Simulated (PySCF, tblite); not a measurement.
**C5H8Cl2Ge: geometry, infrared bands and NMR shifts**

Wanted: the infrared bands and NMR shifts of C5H8Cl2Ge (`Cl[CH](Cl)[GeH]1[CH2]C=C[CH2]1`), by calculation.

Computed with tblite 0.8.0 and PySCF 2.14.0, with density-fitted response routines of our own, on a single molecule in the gas phase. Atoms are numbered from 0 throughout.

### Step 1. The starting structure

16 atoms, charge 0, multiplicity 1; geometry from: force field or distance geometry start.

Bonds of the start (Å): Cl0–C1 1.77, C1–Cl2 1.79, C1–Ge3 1.94, Ge3–C4 1.93, C4–C5 1.50, C5–C6 1.34, C6–C7 1.51, C7–Ge3 1.92, C1–H8 1.11, Ge3–H9 1.56, C4–H10 1.12, C4–H11 1.11, C5–H12 1.08, C6–H13 1.08, C7–H14 1.11, C7–H15 1.10.

### Step 2. Optimising the geometry with GFN2-xTB

Job settings and geometry (Å):

```
{"job": {"kind": "relax", "xc": "GFN2-xTB", "basis": "xTB"}, "charge": 0, "multiplicity": 1}
Cl     1.932000     0.755800    -1.818400
C      2.251900     0.360400    -0.126900
Cl     3.377100    -1.033400    -0.041200
Ge     0.597000    -0.091100     0.784800
C     -0.407800    -1.426900    -0.171900
C     -1.640700    -0.705600    -0.642400
C     -1.799600     0.585300    -0.303600
C     -0.743000     1.258600     0.532400
H      2.727800     1.225800     0.384700
H      0.784400    -0.469700     2.290300
H      0.172000    -1.794100    -1.051600
H     -0.685900    -2.268800     0.492200
H     -2.388900    -1.217900    -1.224400
H     -2.679700     1.127300    -0.617300
H     -1.176100     1.579200     1.505500
H     -0.328200     2.124200    -0.003700
```

Run with:

```console
> OMP_NUM_THREADS=1 python probes_run.py task.json out
```

One launch serves the whole session: the jobs run in the order shown.

Log:

```text
step      E/eV     max force
  0    -700.73734    1.639
  1    -700.84993    1.208
  2    -700.89654    0.602
  3    -700.91970    0.479
  4    -700.97119    0.457
  5    -700.99083    0.406
  6    -701.00830    0.228
  7    -701.01369    0.166
  8    -701.01771    0.171
  9    -701.02076    0.125
 10    -701.02282    0.103
 11    -701.02412    0.089
 12    -701.02525    0.115
 13    -701.02627    0.102
 14    -701.02705    0.066
 15    -701.02756    0.048
 16    -701.02792    0.051
 17    -701.02822    0.054
 18    -701.02850    0.049
 19    -701.02873    0.051
 20    -701.02889    0.039
 21    -701.02901    0.028
 22    -701.02913    0.033
 23    -701.02929    0.040
 24    -701.02952    0.048
 25    -701.02977    0.045
 26    -701.02995    0.029
 27    -701.03006    0.029
 28    -701.03015    0.026
 29    -701.03024    0.032
 30    -701.03033    0.030
 31    -701.03041    0.021
 32    -701.03050    0.029
 33    -701.03061    0.038
 34    -701.03073    0.038
 35    -701.03084    0.027
 36    -701.03092    0.019
 37    -701.03100    0.021
 38    -701.03108    0.034
 39    -701.03118    0.040
 40    -701.03128    0.033
 41    -701.03137    0.022
 42    -701.03143    0.021
 43    -701.03148    0.022
 44    -701.03152    0.018
 45    -701.03155    0.011
 46    -701.03157    0.010
 47    -701.03159    0.012
 48    -701.03160    0.013
 49    -701.03161    0.011
 50    -701.03162    0.008
```

Relaxation path: (not every step is listed)

| step | energy from step 0 (eV) | largest force (eV/Å) |
| --- | --- | --- |
| 0 | 0.0000 | 1.6392 |
| 1 | -0.1126 | 1.2084 |
| 2 | -0.1592 | 0.6024 |
| 3 | -0.1824 | 0.4786 |
| 4 | -0.2338 | 0.4573 |
| 5 | -0.2535 | 0.4065 |
| 6 | -0.2710 | 0.2275 |
| 7 | -0.2763 | 0.1660 |
| 8 | -0.2804 | 0.1708 |
| 11 | -0.2868 | 0.0886 |
| 14 | -0.2897 | 0.0660 |
| 17 | -0.2909 | 0.0539 |
| 20 | -0.2916 | 0.0387 |
| 23 | -0.2919 | 0.0399 |
| 26 | -0.2926 | 0.0292 |
| 29 | -0.2929 | 0.0320 |
| 32 | -0.2932 | 0.0291 |
| 35 | -0.2935 | 0.0272 |
| 38 | -0.2937 | 0.0344 |
| 41 | -0.2940 | 0.0222 |
| 44 | -0.2942 | 0.0184 |
| 45 | -0.2942 | 0.0110 |
| 46 | -0.2942 | 0.0105 |
| 47 | -0.2943 | 0.0117 |
| 48 | -0.2943 | 0.0133 |
| 49 | -0.2943 | 0.0112 |
| 50 | -0.2943 | 0.0081 |

Distances of close pairs at the start and the end, largest changes first:

| bond | before (Å) | after (Å) | change (Å) |
| --- | --- | --- | --- |
| Ge3–C7 | 1.919 | 1.992 | +0.073 |
| C1–Ge3 | 1.943 | 2.011 | +0.068 |
| Ge3–C4 | 1.926 | 1.985 | +0.059 |
| Ge3–H9 | 1.564 | 1.517 | -0.046 |
| C1–H8 | 1.112 | 1.087 | -0.026 |
| C4–H10 | 1.116 | 1.091 | -0.025 |
| C1–Cl2 | 1.793 | 1.768 | -0.025 |
| C7–H14 | 1.112 | 1.090 | -0.023 |

The end geometry stands in the next job.

### Step 3. Infrared spectrum with GFN2-xTB

Job settings and geometry (Å):

```
{"job": {"kind": "ir", "xc": "GFN2-xTB", "basis": "xTB"}, "charge": 0, "multiplicity": 1}
Cl     1.928599     0.741921    -1.773100
C      2.313047     0.359738    -0.093261
Cl     3.334869    -1.080838    -0.005445
Ge     0.589761    -0.081640     0.843713
C     -0.420096    -1.447161    -0.183083
C     -1.633168    -0.692066    -0.642955
C     -1.818321     0.572120    -0.300537
C     -0.822188     1.293927     0.559121
H      2.895118     1.188234     0.301377
H      0.972212    -0.425323     2.271112
H      0.138402    -1.826868    -1.039570
H     -0.712741    -2.311143     0.414573
H     -2.342555    -1.219462    -1.264662
H     -2.685893     1.126698    -0.628717
H     -1.291169     1.628119     1.484124
H     -0.453477     2.182688     0.045900
```

Log:

```text
mode    cm-1     km/mol
  1      32.2      0.32
  2      35.4      0.19
  3      82.3      0.58
  4     110.1      2.29
  5     158.6      1.06
  6     187.4      6.50
  7     284.3      0.34
  8     348.7     14.48
  9     350.3      0.03
 10     509.7     12.01
 11     526.4      3.65
 12     547.2     69.42
 13     592.9     28.50
 14     630.1     10.46
 15     665.6     89.99
 16     691.2    102.93
 17     717.3     15.74
 18     753.2      0.61
 19     767.6     28.90
 20     791.8     50.59
 21     906.5      0.01
 22     959.5      1.74
 23    1005.1     16.50
 24    1072.7      3.91
 25    1079.9      2.81
 26    1090.8     15.22
 27    1125.9     11.47
 28    1156.4     42.75
 29    1190.3      0.54
 30    1217.6      4.68
 31    1314.8      7.66
 32    1426.6      1.48
 33    1432.7     15.86
 34    1709.9     19.27
 35    1887.5    377.35
 36    2952.6     43.10
 37    2957.7     22.49
 38    2962.4      2.47
 39    2973.3     11.72
 40    2979.8     26.00
 41    3059.8     16.34
 42    3074.7     85.13
```

The strongest bands and the atoms that carry them (share of the mass-weighted mode):

| cm⁻¹ | km/mol | atoms |
| --- | --- | --- |
| 547 | 69.4 | H9 61 %, C1 11 % |
| 666 | 90.0 | C1 24 %, H12 14 %, H13 14 % |
| 691 | 102.9 | C1 41 %, H9 26 % |
| 792 | 50.6 | H13 17 %, H12 16 %, H11 12 % |
| 1156 | 42.8 | H8 94 % |
| 1888 | 377.4 | H9 99 % |
| 2953 | 43.1 | H10 45 %, H11 44 % |
| 3075 | 85.1 | H12 49 %, H13 43 % |

### Step 4. NMR shieldings: PBE0/pcSseg-1

The job, as its differences from that of step 3:

```diff
@@ -1,2 +1,2 @@
-{"job": {"kind": "ir", "xc": "GFN2-xTB", "basis": "xTB"}, "charge": 0, "multiplicity": 1}
+{"job": {"kind": "nmr", "xc": "PBE0", "basis": "pcSseg-1"}, "charge": 0, "multiplicity": 1}
 Cl     1.928599     0.741921    -1.773100
```

With the program's defaults for keys left out, this is: GIAO PBE0/pcSseg-1 NMR shielding, non-relativistic, gas phase.

Log:

```text
coarse grid: 65728 points
cycle   1  E = -3191.5447679813  dE =  2.929e-01  |g| = 9.574e-01  |ddm| = 3.861e+00
cycle   2  E = -3191.4612519355  dE =  8.352e-02  |g| = 1.097e+00  |ddm| = 1.332e+00
cycle   3  E = -3191.6393350466  dE = -1.781e-01  |g| = 1.615e-01  |ddm| = 9.258e-01
cycle   4  E = -3191.6450892150  dE = -5.754e-03  |g| = 7.341e-02  |ddm| = 1.957e-01
cycle   5  E = -3191.6461872937  dE = -1.098e-03  |g| = 8.751e-03  |ddm| = 5.873e-02
cycle   6  E = -3191.6462047516  dE = -1.746e-05  |g| = 3.042e-03  |ddm| = 1.254e-02
cycle   7  E = -3191.6462066639  dE = -1.912e-06  |g| = 1.006e-03  |ddm| = 3.399e-03
final grid: 135552 points
cycle   8  E = -3191.6461801939  dE =  2.505e-07  |g| = 1.541e-03  |ddm| = 3.677e-03
cycle   9  E = -3191.6461789674  dE =  1.226e-06  |g| = 2.661e-03  |ddm| = 3.708e-03
cycle  10  E = -3191.6461807907  dE = -1.823e-06  |g| = 2.019e-04  |ddm| = 2.364e-03
cycle  11  E = -3191.6461808001  dE = -9.417e-09  |g| = 2.492e-05  |ddm| = 2.064e-04
cycle  12  E = -3191.6461808002  dE = -1.219e-10  |g| = 3.628e-06  |ddm| = 2.822e-05
converged SCF energy = -3191.6461808002

GIAO shielding tensors (ppm)
atom      isotropic    diamagn.    paramagn.     s11        s22        s33       span
  0 Cl     756.993    1146.631    -389.638    480.112    756.152   1034.715    554.603
  1 C      114.312     250.647    -136.335     72.713    133.641    136.582     63.868
  2 Cl     735.685    1145.438    -409.753    453.361    727.962   1025.734    572.374
  3 Ge    1343.280    2752.387   -1409.106   1251.175   1358.019   1420.647    169.471
  4 C      166.570     249.141     -82.571    154.162    157.347    188.200     34.038
  5 C       47.930     253.942    -206.011    -58.479     59.720    142.550    201.029
  6 C       48.910     254.040    -205.130    -56.833     63.547    140.015    196.848
  7 C      165.377     250.620     -85.243    155.353    157.674    183.104     27.750
  8 H       26.001      29.607      -3.606     21.576     25.555     30.872      9.296
  9 H       26.575      28.125      -1.550     19.560     21.673     38.491     18.931
 10 H       29.434      28.987       0.447     24.038     28.792     35.470     11.432
 11 H       29.725      28.933       0.792     24.282     26.948     37.946     13.664
 12 H       25.426      29.412      -3.986     22.664     26.403     27.211      4.547
 13 H       25.530      29.495      -3.966     22.633     26.318     27.638      5.005
 14 H       29.918      29.381       0.537     24.487     26.893     38.372     13.885
 15 H       29.829      29.990      -0.162     24.726     28.289     36.471     11.744
```

It took 98 s on 1 thread of Arm Neoverse N1, shared host; peak memory 0.93 GiB.

Shifts follow as δ = σ(reference) − σ, with reference shieldings (ppm) from runs at the same level and on the same kind of geometry: 1H TMS 31.72, 13C TMS 186.9, 73Ge GeMe4 1331, 35Cl HCl 950. The references are single molecules in the gas phase. Atoms listed in one row are averaged.

| atoms | environment | σ (ppm) | δ (ppm) |
| --- | --- | --- | --- |
| C5, C6 | alkene CH | 48.4 | 138.5 |
| C1 | sp3 CH bonded to 2 Cl and Ge | 114.3 | 72.6 |
| C4, C7 | allylic sp3 CH2 bonded to Ge | 166.0 | 21.0 |
| H12, H13 | hydrogen on an alkene CH | 25.48 | 6.24 |
| H8 | hydrogen on an sp3 CH bonded to 2 Cl and Ge | 26.00 | 5.72 |
| H9 | hydrogen on a germanium bonded to 3 C, in a 5-membered ring | 26.57 | 5.14 |
| H10, H15 | hydrogen on an allylic sp3 CH2 bonded to Ge | 29.63 | 2.09 |
| H11, H14 | hydrogen on an allylic sp3 CH2 bonded to Ge | 29.82 | 1.90 |
| Cl0, Cl2 | chlorine bonded to C | 746 | 203 |
| Ge3 | germanium bonded to 3 C, H, in a 5-membered ring | 1343 | -12 |

Charges from the same density, by scheme (e):

| atoms | Mulliken | IAO | Hirshfeld | ESP fit |
| --- | --- | --- | --- | --- |
| Cl0, Cl2 | -0.07 | -0.06 | -0.05 | -0.01 |
| C1 | -0.45 | -0.35 | -0.06 | -0.59 |
| Ge3 | 0.70 | 0.77 | 0.36 | 0.37 |
| C4, C7 | -0.43 | -0.51 | -0.16 | -0.12 |
| C5, C6 | -0.14 | -0.15 | -0.06 | -0.18 |

Mayer bond orders: Cl0–C1 0.98, C1–Cl2 0.98, C1–Ge3 0.74, Ge3–C4 0.97, C4–C5 1.01, C5–C6 1.91, C6–C7 1.01, C7–Ge3 0.96.

Ring of atoms Ge3, C4, C5, C6, C7: NICS(0) -3.1, NICS(1) -3.4, NICS(1)zz -3.3 ppm (means of both faces).

Orbitals, density, ELF and potential are computed afterwards from the orbital file.

Frontier orbitals at PBE0/pcSseg-1, with the share of their density that lies nearest to each atom:

| orbital | energy (eV) | lies on |
| --- | --- | --- |
| HOMO | -7.25 | C5, C6 about 33 % each |
| LUMO | -0.04 | Cl0, Cl2 about 23 % each; C1 25 %; H8 10 % |

ELF in a plane through or near 8 of the atoms.

Values, 10 rows by 14 columns:
```
0.00 0.00 0.00 0.00 0.00 0.00 0.00 0.00 0.00 0.00 0.00 0.00 0.00 0.00
0.00 0.00 0.00 0.00 0.00 0.00 0.00 0.03 0.01 0.00 0.00 0.00 0.00 0.00
0.00 0.00 0.00 0.02 0.01 0.00 0.10 0.98 0.73 0.03 0.00 0.00 0.00 0.00
0.00 0.00 0.10 0.99 0.93 0.05 0.07 0.94 0.63 0.24 0.93 0.51 0.00 0.00
0.00 0.00 0.02 0.89 0.81 0.63 0.19 0.43 0.82 0.29 0.99 0.77 0.00 0.00
0.00 0.29 0.73 0.67 0.59 0.72 0.22 0.09 0.68 0.83 0.11 0.01 0.00 0.00
0.00 0.41 0.90 0.23 0.76 0.03 0.28 0.60 0.82 0.83 0.96 0.10 0.00 0.00
0.00 0.04 0.37 0.78 0.71 0.01 0.94 0.97 0.14 0.53 0.94 0.05 0.00 0.00
0.00 0.00 0.01 0.04 0.02 0.00 0.15 0.21 0.02 0.00 0.00 0.00 0.00 0.00
0.00 0.00 0.00 0.00 0.00 0.00 0.00 0.00 0.00 0.00 0.00 0.00 0.00 0.00
```
The map spans 11.9 Å across and 9.4 Å up, centred on the molecule. Atoms in the plane (x, y in Å): C1 (-2.3, 0.3), C5 (1.7, -0.8), C6 (1.8, 0.5), H8 (-2.9, 1.2), H10 (-0.1, -2.0), H12 (2.4, -1.5), H13 (2.7, 1.0), H15 (0.5, 2.1).

On the surface of density 0.002 e/bohr³ the electrostatic potential runs from -0.66 V near C5 to 1.27 V near H8.

### Step 5. Results

| quantity | value |
| --- | --- |
| strongest single infrared mode (GFN2-xTB) | 1888 cm⁻¹, 377 km/mol |
| zero-point energy (GFN2-xTB) | 69.1 kcal/mol |
| 13C shifts against TMS (PBE0/pcSseg-1, means over atoms taken as alike) | 138.5, 72.6, 21.0 ppm |
| 1H shifts against TMS (PBE0/pcSseg-1, means over atoms taken as alike) | 6.24, 5.72, 5.14, 2.09, 1.90 ppm |
| 35Cl shifts against HCl (PBE0/pcSseg-1, means over atoms taken as alike) | 203 ppm |
| 73Ge shifts against GeMe4 (PBE0/pcSseg-1) | -12 ppm |
| surface potential, least and greatest | -0.66 V and 1.27 V |

What this shows: Over 50 steps the energy fell by 0.294 eV; of the close pairs, Ge3–C7 changed most, 1.919 to 1.992 Å. No mode is imaginary among the 42: a minimum at this level. The strongest single mode, at 1888 cm⁻¹, moves mainly H9. GFN2-xTB is a fitted tight-binding method: band positions and strengths are rough. Its intensities can rank the bands wrongly. C1 stands next to heavy halogen, whose spin-orbit shielding this run leaves out, so the computed shift lies too far downfield, most of all for carbon beside Br or I. The most deshielded carbon is C5, C6 (mean) (alkene CH), at 138.5 ppm: an sp2 carbon of a C=C bond. H12, H13 (mean) (hydrogen on an alkene CH) lies farthest downfield among hydrogen, at 6.24 ppm; attached to an sp2 carbon and in the plane of the double bond. At PBE0/pcSseg-1: The widest tensor belongs to Cl0, Cl2: span 563 ppm, with a paramagnetic part of -400 ppm. Spin-orbit coupling is left out, which matters for shieldings and couplings at and beside the heavy atoms.
